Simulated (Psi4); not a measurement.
**AlBH2OF2 (SMILES O[B](F)[AlH][F]): r2SCAN/6-31G(d) (spherical functions)**

What is the energy change on altering one bond length of AlBH2OF2 at r2SCAN/6-31G* (spherical functions)? 

Program for the calculation: Psi4 1.11.

## Step 1: The molecule

The species is AlBH2OF2 (7 atoms), meant as a singlet with charge 0. SMILES: `O[B](F)[AlH][F]`. The shape is that of a PBE0-D4/def2-TZVP optimisation. This is one conformer, not always the lowest.

Bond lengths: O1–B2 1.351 Å, B2–F3 1.331 Å, B2–Al4 2.153 Å, Al4–F5 1.661 Å, O1–H6 0.961 Å, Al4–H7 1.580 Å. Angles: O1–B2–F3 115.5°, O1–B2–Al4 122.4°, F3–B2–Al4 122.1°, B2–Al4–F5 111.0°, B2–O1–H6 113.4°, B2–Al4–H7 132.2°, F5–Al4–H7 116.8°.

## Step 2: Energy and forces at r2SCAN/6-31G(d) (spherical functions)

albf2h2o.json reads:

```json
{
  "schema_name": "qcschema_input",
  "schema_version": 1,
  "molecule": {
    "schema_name": "qcschema_molecule",
    "schema_version": 2,
    "symbols": ["O", "B", "F", "Al", "F", "H", "H"],
    "geometry": [0.87362039, -0.3146394, 3.34292551, 0.96716183, -1.27669897, 0.98095683, 2.21249135, -3.44837223, 0.74549696, -0.7776223, 0.5699414, -2.19605073, -2.1782873, 3.23728982, -1.31865089, -0.03760555, 1.25156561, 3.44875018, -0.94410717, -0.14777658, -5.08959937],
    "molecular_charge": 0,
    "molecular_multiplicity": 1,
    "fix_symmetry": "c1"
  },
  "driver": "gradient",
  "model": {
    "method": "r2scan",
    "basis": "6-31G*"
  },
  "keywords": {
    "reference": "rks",
    "puream": true,
    "e_convergence": 1e-09,
    "d_convergence": 1e-08,
    "scf_type": "pk",
    "dft_radial_points": 99,
    "dft_spherical_points": 590
  }
}
```

The run is started by

```console
$ psi4 --qcschema albf2h2o.json -n 1 --memory 2200MB
```

stdout:

```text
[...]
  Running in c1 symmetry.
[...]
  Nuclear repulsion =  190.104529944184577
[...]
  Multiplicity = 1
[...]
  Nalpha       = 23
  Nbeta        = 23
[...]
    Number of basis functions: 78
[...]
   @RKS iter   1:  -543.15159378869635   -5.66094e-01   9.69358e-03 ADIIS/DIIS
[...]
   @RKS iter  12:  -543.35922798045954   -7.95808e-13   2.27382e-09 DIIS
[...]
    Orbital Energies [Eh]
    ---------------------
    Doubly Occupied:
       1A    -55.772182     2A    -24.496310     3A    -24.459835
       4A    -19.001081     5A     -6.694024     6A     -4.079711
       7A     -2.622995     8A     -2.615733     9A     -2.612273
      10A     -1.159490    11A     -1.094054    12A     -1.008297
      13A     -0.550368    14A     -0.472810    15A     -0.428456
      16A     -0.409438    17A     -0.397201    18A     -0.371229
      19A     -0.355876    20A     -0.353780    21A     -0.326672
      22A     -0.325333    23A     -0.242933
[...]
  @RKS Final Energy:  -543.35922798045954
   => Energetics <=
    Nuclear Repulsion Energy =            190.1045299441845771
    One-Electron Energy =               -1133.1194436772229892
    Two-Electron Energy =                 452.6465112777607374
    DFT Exchange-Correlation Energy =     -52.9908255251819327
    Empirical Dispersion Energy =           0.0000000000000000
    VV10 Nonlocal Energy =                  0.0000000000000000
    Total Energy =                       -543.3592279804595364
[...]
 Multipole Moments:
 ------------------------------------------------------------------------------------
     Multipole            Electronic (a.u.)      Nuclear  (a.u.)        Total (a.u.)
 ------------------------------------------------------------------------------------
 L = 1.  Multiply by 2.5417464519 to convert [e a0] to [Debye]
 Dipole X            :          0.4206927           -0.5732381           -0.1525454
 Dipole Y            :         -0.6945137            0.9464908            0.2519772
 Dipole Z            :          0.0132660           -0.0166682           -0.0034023
 Magnitude           :                                                    0.2945745
[...]
  -Total Gradient:
     Atom            X                  Y                   Z
    ------   -----------------  -----------------  -----------------
       1       -0.003975080361     0.003969393335    -0.007938173506
       2        0.003369226687    -0.003274053879     0.006837811796
       3       -0.003515865353     0.006068586291     0.000510956974
       4       -0.002361675641     0.003093902344    -0.002431325536
       5        0.002262294316    -0.004169603892    -0.001125971804
       6        0.003934715136    -0.006228296415     0.001176876249
       7        0.000186289698     0.000740933505     0.003028245564
[...]
```

The result, in JSON:

```text
{
 "driver": "gradient",
 "model": {
  "method": "r2scan",
  "basis": "6-31G*"
 },
 "success": true,
 "return_result": [-0.003975080360753558, 0.003969393335016225, -0.00793817350583087, 0.003369226686766008, -0.003274053879435329, 0.006837811796027243, -0.0035158653532652295, 0.006068586291024469, 0.0005109569743927261, -0.002361675640848184, 0.003093902344416699, -0.002431325535543056, 0.0022622943161202808, -0.004169603891985618, -0.0011259718039203226, 0.003934715136292594, -0.006228296415347556, 0.0011768762490720203, 0.00018628969801581276, 0.0007409335052674972, 0.003028245563532983],
 "properties": {
  "calcinfo_nbasis": 78,
  "calcinfo_nmo": 78,
  "calcinfo_nalpha": 23,
  "calcinfo_nbeta": 23,
  "calcinfo_natom": 7,
  "nuclear_repulsion_energy": 190.10452994418458,
  "return_energy": -543.3592279804595,
  "return_gradient": [-0.003975080360753558, 0.003969393335016225, -0.00793817350583087, 0.003369226686766008, -0.003274053879435329, 0.006837811796027243, -0.0035158653532652295, 0.006068586291024469, 0.0005109569743927261, -0.002361675640848184, 0.003093902344416699, -0.002431325535543056, 0.0022622943161202808, -0.004169603891985618, -0.0011259718039203226, 0.003934715136292594, -0.006228296415347556, 0.0011768762490720203, 0.00018628969801581276, 0.0007409335052674972, 0.003028245563532983],
  "scf_one_electron_energy": -1133.119443677223,
  "scf_two_electron_energy": 452.64651127776074,
  "scf_xc_energy": -52.99082552518193,
  "scf_dipole_moment": [-0.15254539372785192, 0.2519771602263047, -0.0034022607743739997],
  "scf_total_energy": -543.3592279804595,
  "scf_total_gradient": [-0.003975080360753558, 0.003969393335016225, -0.00793817350583087, 0.003369226686766008, -0.003274053879435329, 0.006837811796027243, -0.0035158653532652295, 0.006068586291024469, 0.0005109569743927261, -0.002361675640848184, 0.003093902344416699, -0.002431325535543056, 0.0022622943161202808, -0.004169603891985618, -0.0011259718039203226, 0.003934715136292594, -0.006228296415347556, 0.0011768762490720203, 0.00018628969801581276, 0.0007409335052674972, 0.003028245563532983],
  "scf_iterations": 12
 }
}
```

Run time: 22 s. Hardware: 1 thread of Intel Xeon 6975P-C (Granite Rapids), shared host; peak memory 1.1 GiB.

## Step 3: The distorted shape at the same level

job.inp reads:

```
memory 2200 MB

molecule molecule1 {
  0 1
  O      0.532780     0.137339     2.993956
  B      0.582280    -0.371761     1.744056
  F      1.241280    -1.520961     1.619456
  Al    -0.341020     0.605439     0.062856
  F     -1.082220     2.016939     0.527156
  H      0.050580     0.966139     3.049956
  H     -0.499600    -0.078200    -2.693300
  units angstrom
  symmetry c1
  no_reorient
  no_com
}

set {
  basis                6-31G*
  puream               true
  e_convergence        1e-09
  d_convergence        1e-08
  scf_type             pk
  dft_radial_points    99
  dft_spherical_points 590
}

E, wfn = gradient('r2scan', return_wfn=True)
oeprop(wfn, 'WIBERG_LOWDIN_INDICES', 'QUADRUPOLE', 'MAYER_INDICES')
print_variables()
```

The run is started by

```console
$ psi4 -i job.inp -o job.out -n 1
```

job.out:

```text
[...]
  Running in c1 symmetry.
[...]
  Nuclear repulsion =  187.017463964576166
[...]
  Multiplicity = 1
[...]
  Nalpha       = 23
  Nbeta        = 23
[...]
    Number of basis functions: 78
[...]
   @RKS iter   1:  -543.04369220089791   -5.58354e-01   9.70685e-03 DIIS/ADIIS
[...]
   @RKS iter  13:  -543.25574976877192   -5.24096e-11   6.96768e-09 DIIS
[...]
    Orbital Energies [Eh]
    ---------------------
    Doubly Occupied:
       1A    -55.827980     2A    -24.518425     3A    -24.485400
       4A    -19.026468     5A     -6.726655     6A     -4.128256
       7A     -2.670195     8A     -2.664490     9A     -2.662209
      10A     -1.180676    11A     -1.117984    12A     -1.032599
      13A     -0.573145    14A     -0.494623    15A     -0.450209
      16A     -0.430321    17A     -0.419518    18A     -0.391782
      19A     -0.378293    20A     -0.374176    21A     -0.349237
      22A     -0.303159    23A     -0.212262
[...]
  @RKS Final Energy:  -543.25574976877192
   => Energetics <=
    Nuclear Repulsion Energy =            187.0174639645761658
    One-Electron Energy =               -1125.7088797703663658
    Two-Electron Energy =                 448.2652849693322423
    DFT Exchange-Correlation Energy =     -52.8296189323138918
    Empirical Dispersion Energy =           0.0000000000000000
    VV10 Nonlocal Energy =                  0.0000000000000000
    Total Energy =                       -543.2557497687719206
[...]
  -Total Gradient:
     Atom            X                  Y                   Z
    ------   -----------------  -----------------  -----------------
       1       -0.001419117159     0.002234234261    -0.000450577289
       2       -0.005033951823     0.007757218197    -0.002177341048
       3        0.000744962757    -0.000153580385     0.003254295045
       4        0.003216960952     0.008147711973     0.039435162744
       5        0.000465024372    -0.000369679098     0.001119708501
       6        0.004285944351    -0.007484522713    -0.000781851332
       7       -0.002293015574    -0.009930515294    -0.039997345181
[...]
 Multipole Moments:
 ------------------------------------------------------------------------------------
     Multipole            Electronic (a.u.)      Nuclear  (a.u.)        Total (a.u.)
 ------------------------------------------------------------------------------------
 L = 1.  Multiply by 2.5417464519 to convert [e a0] to [Debye]
 Dipole X            :         -7.0622447            7.0352614           -0.0269833
 Dipole Y            :        -23.1448611           23.5504378            0.4055767
 Dipole Z            :        -99.4127984          100.4677052            1.0549068
 Magnitude           :                                                    1.1305083
 L = 2.  Multiply by 1.3450342976 to convert [e a0^2] to [Debye ang]
 Quadrupole XX       :       -133.1132626          107.6242538          -25.4890088
 Quadrupole XY       :        145.2252860         -141.8766109            3.3486751
[...]
```

It took 24 s on 1 thread of Intel Xeon 6975P-C (Granite Rapids), shared host; peak memory 1.1 GiB.

## Step 4: Summary of results

Level: r2SCAN/6-31G* (spherical functions).

```
                                                          quantity          value
                                         first shape: total energy  -543.35923 Eh
                                        first shape: dipole moment         0.75 D
                                          first shape: HOMO energy       -6.61 eV
                                          first shape: LUMO energy       -2.37 eV
                                        first shape: HOMO–LUMO gap        4.24 eV
                             first shape: largest force on an atom     0.500 eV/Å
                                     distorted shape: total energy  -543.25575 Eh
                                    distorted shape: dipole moment         2.87 D
                                      distorted shape: HOMO energy       -5.78 eV
                                      distorted shape: LUMO energy       -3.01 eV
                                    distorted shape: HOMO–LUMO gap        2.77 eV
                         distorted shape: largest force on an atom     2.122 eV/Å
energy change with the Al4–H7 bond stretched from 1.580 to 2.844 Å       2.816 eV
```

With the Al4–H7 bond stretched from 1.580 to 2.844 Å the energy rises by 2.82 eV (65 kcal/mol). The first shape isn't relaxed at this level, so the change isn't measured from a minimum. The largest force (first shape) is 0.50 eV/Å: the shape isn't a stationary point for this species at this level.
